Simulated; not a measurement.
# A Ca vacancy in rocksalt CaSe, 63 atoms, charge −2, part 2 of 2

PAW. Earlier steps stand in the parts before.

**4. The band**

in.yaml reads:

```yaml
crystal:
  lattice:
    - [11.737076, 0.000000, 0.000000]
    - [0.000000, 11.737076, 0.000000]
    - [0.000000, 0.000000, 11.737076]
  atoms:
    - { symbol: Se, position: [0.249225, 0.000102, 0.000192] }
    - { symbol: Se, position: [0.248061, 0.000053, 0.500186] }
    - { symbol: Se, position: [0.248017, 0.500077, 0.000167] }
    - { symbol: Se, position: [0.243504, 0.500052, 0.500169] }
    - { symbol: Se, position: [0.750562, 0.999895, 0.000196] }
    - { symbol: Se, position: [0.751867, 0.999983, 0.500197] }
    - { symbol: Se, position: [0.751851, 0.499934, 0.000046] }
    - { symbol: Se, position: [0.756549, 0.499953, 0.499992] }
    - { symbol: Se, position: [0.000104, 0.249325, 0.000079] }
    - { symbol: Se, position: [0.000022, 0.248102, 0.500078] }
    - { symbol: Se, position: [0.000040, 0.750675, 0.000085] }
    - { symbol: Se, position: [0.999995, 0.751881, 0.500079] }
    - { symbol: Se, position: [0.500096, 0.248080, 0.000157] }
    - { symbol: Se, position: [0.500013, 0.243553, 0.500191] }
    - { symbol: Se, position: [0.499993, 0.751880, 0.000077] }
    - { symbol: Se, position: [0.499943, 0.756579, 0.500025] }
    - { symbol: Se, position: [0.999898, 0.000039, 0.249410] }
    - { symbol: Se, position: [0.999914, 0.000020, 0.750768] }
    - { symbol: Se, position: [0.000004, 0.499982, 0.248140] }
    - { symbol: Se, position: [0.999933, 0.499979, 0.751933] }
    - { symbol: Se, position: [0.499928, 0.000104, 0.248364] }
    - { symbol: Se, position: [0.499916, 0.000020, 0.752108] }
    - { symbol: Se, position: [0.500011, 0.500148, 0.243619] }
    - { symbol: Se, position: [0.499843, 0.499974, 0.756666] }
    - { symbol: Se, position: [0.249347, 0.249394, 0.249509] }
    - { symbol: Se, position: [0.249179, 0.249253, 0.750994] }
    - { symbol: Se, position: [0.249234, 0.750849, 0.249361] }
    - { symbol: Se, position: [0.249143, 0.750739, 0.750850] }
    - { symbol: Se, position: [0.750802, 0.249306, 0.249409] }
    - { symbol: Se, position: [0.750684, 0.249248, 0.750833] }
    - { symbol: Se, position: [0.750716, 0.750772, 0.249360] }
    - { symbol: Se, position: [0.750633, 0.750686, 0.750793] }
    - { symbol: Ca, position: [0.999891, 0.999978, 0.000079] }
    - { symbol: Ca, position: [0.999974, 0.999998, 0.500087] }
    - { symbol: Ca, position: [0.999991, 0.499975, 0.000005] }
    - { symbol: Ca, position: [0.999962, 0.499953, 0.500056] }
    - { symbol: Ca, position: [0.499914, 0.999965, 0.000176] }
    - { symbol: Ca, position: [0.499924, 0.000094, 0.500187] }
    - { symbol: Ca, position: [0.499961, 0.499984, 0.000156] }
    - { symbol: Ca, position: [0.251295, 0.251254, 0.000253] }
    - { symbol: Ca, position: [0.254405, 0.254526, 0.500278] }
    - { symbol: Ca, position: [0.251234, 0.748924, 0.000026] }
    - { symbol: Ca, position: [0.254301, 0.745735, 0.500071] }
    - { symbol: Ca, position: [0.748943, 0.251122, 0.000124] }
    - { symbol: Ca, position: [0.745609, 0.254313, 0.500105] }
    - { symbol: Ca, position: [0.748818, 0.748737, 0.000033] }
    - { symbol: Ca, position: [0.745563, 0.745586, 0.500061] }
    - { symbol: Ca, position: [0.251097, 0.000172, 0.251363] }
    - { symbol: Ca, position: [0.251077, 0.000019, 0.749015] }
    - { symbol: Ca, position: [0.254382, 0.500161, 0.254602] }
    - { symbol: Ca, position: [0.254247, 0.499960, 0.745754] }
    - { symbol: Ca, position: [0.748739, 0.000053, 0.251335] }
    - { symbol: Ca, position: [0.748720, 0.999941, 0.749028] }
    - { symbol: Ca, position: [0.745651, 0.500004, 0.254383] }
    - { symbol: Ca, position: [0.745467, 0.499948, 0.745547] }
    - { symbol: Ca, position: [0.000113, 0.251195, 0.251252] }
    - { symbol: Ca, position: [0.999963, 0.251160, 0.748915] }
    - { symbol: Ca, position: [0.999968, 0.748852, 0.251249] }
    - { symbol: Ca, position: [0.999929, 0.748817, 0.748902] }
    - { symbol: Ca, position: [0.500077, 0.254568, 0.254614] }
    - { symbol: Ca, position: [0.499898, 0.254313, 0.745829] }
    - { symbol: Ca, position: [0.499955, 0.745676, 0.254461] }
    - { symbol: Ca, position: [0.499900, 0.745540, 0.745579] }
  symmetry: { detect: false }
kpoints:
  mp_grid: { grid: [1, 1, 1], shift: [0.25, 0.25, 0.25] }
hamiltonian:
  xc: pbesol
total_charge: -2
scf:
  occupations: { method: fermi_dirac, width: 0.01 }
neb:
  images: 5
  f_tol: 0.06
  max_iterations: 90
  relax_end_points: true
  final_atoms:
    - { symbol: Se, position: [0.249225, 0.000102, 0.000192] }
    - { symbol: Se, position: [0.248061, 0.000053, 0.500186] }
    - { symbol: Se, position: [0.248017, 0.500077, 0.000167] }
    - { symbol: Se, position: [0.243504, 0.500052, 0.500169] }
    - { symbol: Se, position: [0.750562, 0.999895, 0.000196] }
    - { symbol: Se, position: [0.751867, 0.999983, 0.500197] }
    - { symbol: Se, position: [0.751851, 0.499934, 0.000046] }
    - { symbol: Se, position: [0.756549, 0.499953, 0.499992] }
    - { symbol: Se, position: [0.000104, 0.249325, 0.000079] }
    - { symbol: Se, position: [0.000022, 0.248102, 0.500078] }
    - { symbol: Se, position: [0.000040, 0.750675, 0.000085] }
    - { symbol: Se, position: [0.999995, 0.751881, 0.500079] }
    - { symbol: Se, position: [0.500096, 0.248080, 0.000157] }
    - { symbol: Se, position: [0.500013, 0.243553, 0.500191] }
    - { symbol: Se, position: [0.499993, 0.751880, 0.000077] }
    - { symbol: Se, position: [0.499943, 0.756579, 0.500025] }
    - { symbol: Se, position: [0.999898, 0.000039, 0.249410] }
    - { symbol: Se, position: [0.999914, 0.000020, 0.750768] }
    - { symbol: Se, position: [0.000004, 0.499982, 0.248140] }
    - { symbol: Se, position: [0.999933, 0.499979, 0.751933] }
    - { symbol: Se, position: [0.499928, 0.000104, 0.248364] }
    - { symbol: Se, position: [0.499916, 0.000020, 0.752108] }
    - { symbol: Se, position: [0.500011, 0.500148, 0.243619] }
    - { symbol: Se, position: [0.499843, 0.499974, 0.756666] }
    - { symbol: Se, position: [0.249347, 0.249394, 0.249509] }
    - { symbol: Se, position: [0.249179, 0.249253, 0.750994] }
    - { symbol: Se, position: [0.249234, 0.750849, 0.249361] }
    - { symbol: Se, position: [0.249143, 0.750739, 0.750850] }
    - { symbol: Se, position: [0.750802, 0.249306, 0.249409] }
    - { symbol: Se, position: [0.750684, 0.249248, 0.750833] }
    - { symbol: Se, position: [0.750716, 0.750772, 0.249360] }
    - { symbol: Se, position: [0.750633, 0.750686, 0.750793] }
    - { symbol: Ca, position: [0.999891, 0.999978, 0.000079] }
    - { symbol: Ca, position: [0.999974, 0.999998, 0.500087] }
    - { symbol: Ca, position: [0.999991, 0.499975, 0.000005] }
    - { symbol: Ca, position: [0.999962, 0.499953, 0.500056] }
    - { symbol: Ca, position: [0.499914, 0.999965, 0.000176] }
    - { symbol: Ca, position: [0.499924, 0.000094, 0.500187] }
    - { symbol: Ca, position: [0.499961, 0.499984, 0.000156] }
    - { symbol: Ca, position: [0.251295, 0.251254, 0.000253] }
    - { symbol: Ca, position: [0.254405, 0.254526, 0.500278] }
    - { symbol: Ca, position: [0.251234, 0.748924, 0.000026] }
    - { symbol: Ca, position: [0.254301, 0.745735, 0.500071] }
    - { symbol: Ca, position: [0.748943, 0.251122, 0.000124] }
    - { symbol: Ca, position: [0.745609, 0.254313, 0.500105] }
    - { symbol: Ca, position: [0.748818, 0.748737, 0.000033] }
    - { symbol: Ca, position: [0.745563, 0.745586, 0.500061] }
    - { symbol: Ca, position: [0.251097, 0.000172, 0.251363] }
    - { symbol: Ca, position: [0.251077, 0.000019, 0.749015] }
    - { symbol: Ca, position: [0.254382, 0.500161, 0.254602] }
    - { symbol: Ca, position: [0.254247, 0.499960, 0.745754] }
    - { symbol: Ca, position: [0.748739, 0.000053, 0.251335] }
    - { symbol: Ca, position: [0.748720, 0.999941, 0.749028] }
    - { symbol: Ca, position: [0.745651, 0.500004, 0.254383] }
    - { symbol: Ca, position: [0.745467, 0.499948, 0.745547] }
    - { symbol: Ca, position: [0.000113, 0.251195, 0.251252] }
    - { symbol: Ca, position: [0.999963, 0.251160, 0.748915] }
    - { symbol: Ca, position: [0.999968, 0.748852, 0.251249] }
    - { symbol: Ca, position: [0.999929, 0.748817, 0.748902] }
    - { symbol: Ca, position: [0.500000, 0.500000, 0.500000] }
    - { symbol: Ca, position: [0.499898, 0.254313, 0.745829] }
    - { symbol: Ca, position: [0.499955, 0.745676, 0.254461] }
    - { symbol: Ca, position: [0.499900, 0.745540, 0.745579] }
```

Started as:

```
dft run in.yaml --threads 8 --pin off --max-ram 118750MiB --runs-dir r --events-out ev --progress --plain --backend cuda --devices 0, --max-vram 170GiB
```

Only the run's report was kept, not its log:

| item | value |
| --- | --- |
| plane waves | 31463 |
| k points | 1 |
| bands | 495 |
| electrons | 824 |
| SCF iterations of the last step | 6 |
| free energy (eV) | -229289.1858 |
| E at zero smearing (eV) | -229289.1858 |
| Fermi energy (eV) | 8.203 |
| largest force (eV/Å) | 0.013 on atom 60 |

Wall time 39 s (1 × NVIDIA GB200 with 8 threads of Arm Neoverse-V2, shared host); peak host memory 3.1 GiB.

Images of the final band:

| image | path (Å) | energy (eV) | Ca60: x | y | z (Å) |
| --- | --- | --- | --- | --- | --- |
| 0 | 0.00 | 0.000 | 5.869 | 2.988 | 2.988 |
| 1 | 0.80 | 0.357 | 5.822 | 3.360 | 3.361 |
| 2 | 1.60 | 1.282 | 5.710 | 3.866 | 3.867 |
| 3 | 2.40 | 1.778 | 5.515 | 4.397 | 4.399 |
| 4 | 3.21 | 1.287 | 5.703 | 4.932 | 4.934 |
| 5 | 4.01 | 0.360 | 5.817 | 5.440 | 5.442 |
| 6 | 4.82 | 0.000 | 5.866 | 5.814 | 5.815 |

At the highest image the nearest atoms to Ca60 are Se14 at 2.62 Å, Se23 at 2.62 Å, Se25 at 3.14 Å, Se4 at 3.14 Å, Ca41 at 3.46 Å.

The barrier read from these images is 1.78 eV, at the single k point (¼, ¼, ¼) in a cell of 63 atoms.

**5. Single point with HSE06**

in.yaml reads:

```yaml
crystal:
  lattice:
    - [11.737076, 0.000000, 0.000000]
    - [0.000000, 11.737076, 0.000000]
    - [0.000000, 0.000000, 11.737076]
  atoms:
    - { symbol: Se, position: [0.249571, 0.002511, 0.002605] }
    - { symbol: Se, position: [0.247708, 0.992808, 0.502687] }
    - { symbol: Se, position: [0.247700, 0.502592, 0.992894] }
    - { symbol: Se, position: [0.256569, 0.489373, 0.489469] }
    - { symbol: Se, position: [0.752047, 0.001706, 0.001808] }
    - { symbol: Se, position: [0.752733, 0.994627, 0.502111] }
    - { symbol: Se, position: [0.752727, 0.502007, 0.994731] }
    - { symbol: Se, position: [0.749629, 0.493377, 0.493470] }
    - { symbol: Se, position: [0.001592, 0.251460, 0.004391] }
    - { symbol: Se, position: [0.998979, 0.245440, 0.504542] }
    - { symbol: Se, position: [0.000728, 0.751839, 0.998225] }
    - { symbol: Se, position: [0.001551, 0.745643, 0.498609] }
    - { symbol: Se, position: [0.500641, 0.252339, 0.004918] }
    - { symbol: Se, position: [0.500413, 0.218927, 0.531224] }
    - { symbol: Se, position: [0.500366, 0.755645, 0.994457] }
    - { symbol: Se, position: [0.500543, 0.745233, 0.497736] }
    - { symbol: Se, position: [0.001590, 0.004307, 0.251570] }
    - { symbol: Se, position: [0.000730, 0.998130, 0.751933] }
    - { symbol: Se, position: [0.998964, 0.504458, 0.245534] }
    - { symbol: Se, position: [0.001541, 0.498512, 0.745734] }
    - { symbol: Se, position: [0.500639, 0.004805, 0.252448] }
    - { symbol: Se, position: [0.500358, 0.994383, 0.755741] }
    - { symbol: Se, position: [0.500345, 0.531085, 0.219057] }
    - { symbol: Se, position: [0.500542, 0.497661, 0.745366] }
    - { symbol: Se, position: [0.256343, 0.260701, 0.260804] }
    - { symbol: Se, position: [0.247699, 0.247547, 0.757343] }
    - { symbol: Se, position: [0.247682, 0.757250, 0.247648] }
    - { symbol: Se, position: [0.249460, 0.747552, 0.747659] }
    - { symbol: Se, position: [0.749357, 0.256532, 0.256621] }
    - { symbol: Se, position: [0.752732, 0.247820, 0.755428] }
    - { symbol: Se, position: [0.752728, 0.755327, 0.247918] }
    - { symbol: Se, position: [0.751938, 0.748181, 0.748274] }
    - { symbol: Ca, position: [0.000623, 0.002108, 0.002207] }
    - { symbol: Ca, position: [0.999634, 0.995539, 0.501211] }
    - { symbol: Ca, position: [0.999639, 0.501101, 0.995630] }
    - { symbol: Ca, position: [0.000177, 0.495696, 0.495793] }
    - { symbol: Ca, position: [0.500995, 0.005313, 0.005408] }
    - { symbol: Ca, position: [0.500710, 0.985989, 0.500638] }
    - { symbol: Ca, position: [0.500719, 0.500498, 0.986125] }
    - { symbol: Ca, position: [0.256132, 0.253154, 0.008632] }
    - { symbol: Ca, position: [0.245787, 0.239490, 0.510721] }
    - { symbol: Ca, position: [0.252544, 0.752415, 0.997801] }
    - { symbol: Ca, position: [0.255946, 0.741584, 0.497043] }
    - { symbol: Ca, position: [0.746161, 0.252570, 0.007906] }
    - { symbol: Ca, position: [0.747351, 0.245981, 0.503920] }
    - { symbol: Ca, position: [0.748614, 0.751385, 0.998538] }
    - { symbol: Ca, position: [0.745964, 0.741973, 0.497409] }
    - { symbol: Ca, position: [0.256125, 0.008496, 0.253242] }
    - { symbol: Ca, position: [0.252543, 0.997695, 0.752521] }
    - { symbol: Ca, position: [0.245766, 0.510641, 0.239584] }
    - { symbol: Ca, position: [0.255941, 0.496943, 0.741674] }
    - { symbol: Ca, position: [0.746170, 0.007815, 0.252677] }
    - { symbol: Ca, position: [0.748609, 0.998449, 0.751492] }
    - { symbol: Ca, position: [0.747353, 0.503817, 0.246094] }
    - { symbol: Ca, position: [0.745961, 0.497304, 0.742061] }
    - { symbol: Ca, position: [0.000146, 0.254193, 0.254277] }
    - { symbol: Ca, position: [0.999690, 0.248861, 0.754453] }
    - { symbol: Ca, position: [0.999680, 0.754368, 0.248952] }
    - { symbol: Ca, position: [0.000522, 0.747839, 0.747941] }
    - { symbol: Ca, position: [0.469841, 0.374653, 0.374804] }
    - { symbol: Ca, position: [0.500782, 0.249513, 0.764130] }
    - { symbol: Ca, position: [0.500811, 0.764002, 0.249632] }
    - { symbol: Ca, position: [0.500875, 0.744711, 0.744780] }
  symmetry: { detect: false }
kpoints:
  mp_grid: { grid: [1, 1, 1], shift: [0.25, 0.25, 0.25] }
hamiltonian:
  xc: hse06
total_charge: -2
scf:
  occupations: { method: fermi_dirac, width: 0.01 }
output:
  forces: true
  eigenvalues: true
  populations: true
  charged_corrections: { epsilon: 9 }
  eigenstates: { kpoints: [[0.25, 0.25, 0.25]], e_range: [-6.0, 6.0], localisation: true }
```

Started as:

```
dft run in.yaml --threads 8 --pin off --max-ram 118750MiB --runs-dir r --events-out ev --progress --plain --backend cuda --devices 0, --max-vram 170GiB
```

The log of this run was not kept. Its report gave:

| item | value |
| --- | --- |
| plane waves | 31463 |
| k points | 1 |
| bands | 495 |
| electrons | 824 |
| SCF iterations | 20 |
| outer exchange loops | 2 |
| free energy (eV) | -231520.7340 |
| E at zero smearing (eV) | -231520.7340 |
| Fermi energy (eV) | 8.278 |
| largest force (eV/Å) | 0.034 on atom 14 |
| monopole term (eV) | 0.774 |

It took 37 s on 1 × NVIDIA GB200 with 8 threads of Arm Neoverse-V2, shared host; peak host memory 5.1 GiB.

Spacing of the frontier levels at the single k point (¼, ¼, ¼): 3.42 eV (6.566 to 9.989 eV).

The states next to the gap (eigenstates.tsv), from the top filled level:

| level (eV) | spin | filling | atoms sharing it | main element | its share | largest atom |
| --- | --- | --- | --- | --- | --- | --- |
| -0.40 | both | 2.00 | 20.4 | Se | 0.86 | – |
| -0.27 | both | 2.00 | 14.5 | Se | 0.85 | Se14 (0.10) |
| -0.13 | both | 2.00 | 29.6 | Se | 0.88 | – |
| 0.00 | both | 2.00 | 16.4 | Se | 0.87 | Se16 (0.10) |
| 3.42 | both | 0.00 | 45.9 | Ca | 0.62 | – |
| 3.47 | both | 0.00 | 54.0 | Ca | 0.62 | – |
| 3.48 | both | 0.00 | 55.2 | Ca | 0.62 | – |
| 3.82 | both | 0.00 | 48.1 | Ca | 0.64 | – |

**6. Results**

The summary covers parts 1 to 2.

| level | time | top filled to lowest empty (eV) |
| --- | --- | --- |
| PBEsol, relaxation | 3.8 s (GPU) | 2.39 |
| HSE06 | 38 s (GPU) | 3.44 |
| HSE06, at the band's top | 37 s (GPU) | 3.42 |

| quantity | value |
| --- | --- |
| relaxation | 4 recorded steps, 0.59 eV gained |
| largest shift | 0.13 Å (Ca41) |
| barrier forwards, backwards | 1.78, 1.78 eV |
| jump | Ca by 4.00 Å |
| band iterations | 12 |
| top less start by HSE06 | 1.91 eV |

**In words.** Relaxation gains 0.59 eV, with shifts up to 0.13 Å (Ca41). The PBEsol barrier is 1.78 eV forwards and 1.78 eV back, about 69 times kT at 300 K, without charge corrections. The cell's size and k points aren't converged for it. The top is a first-order saddle. On the same two geometries HSE06 gives 1.91 eV. At the same k points, PBEsol gives a spacing 1.05 eV smaller than the 3.44 eV of HSE06. In a defect cell this spacing can involve defect levels, so it need not be the gap. No spin–orbit coupling is included; with elements this heavy it would shift the edges.
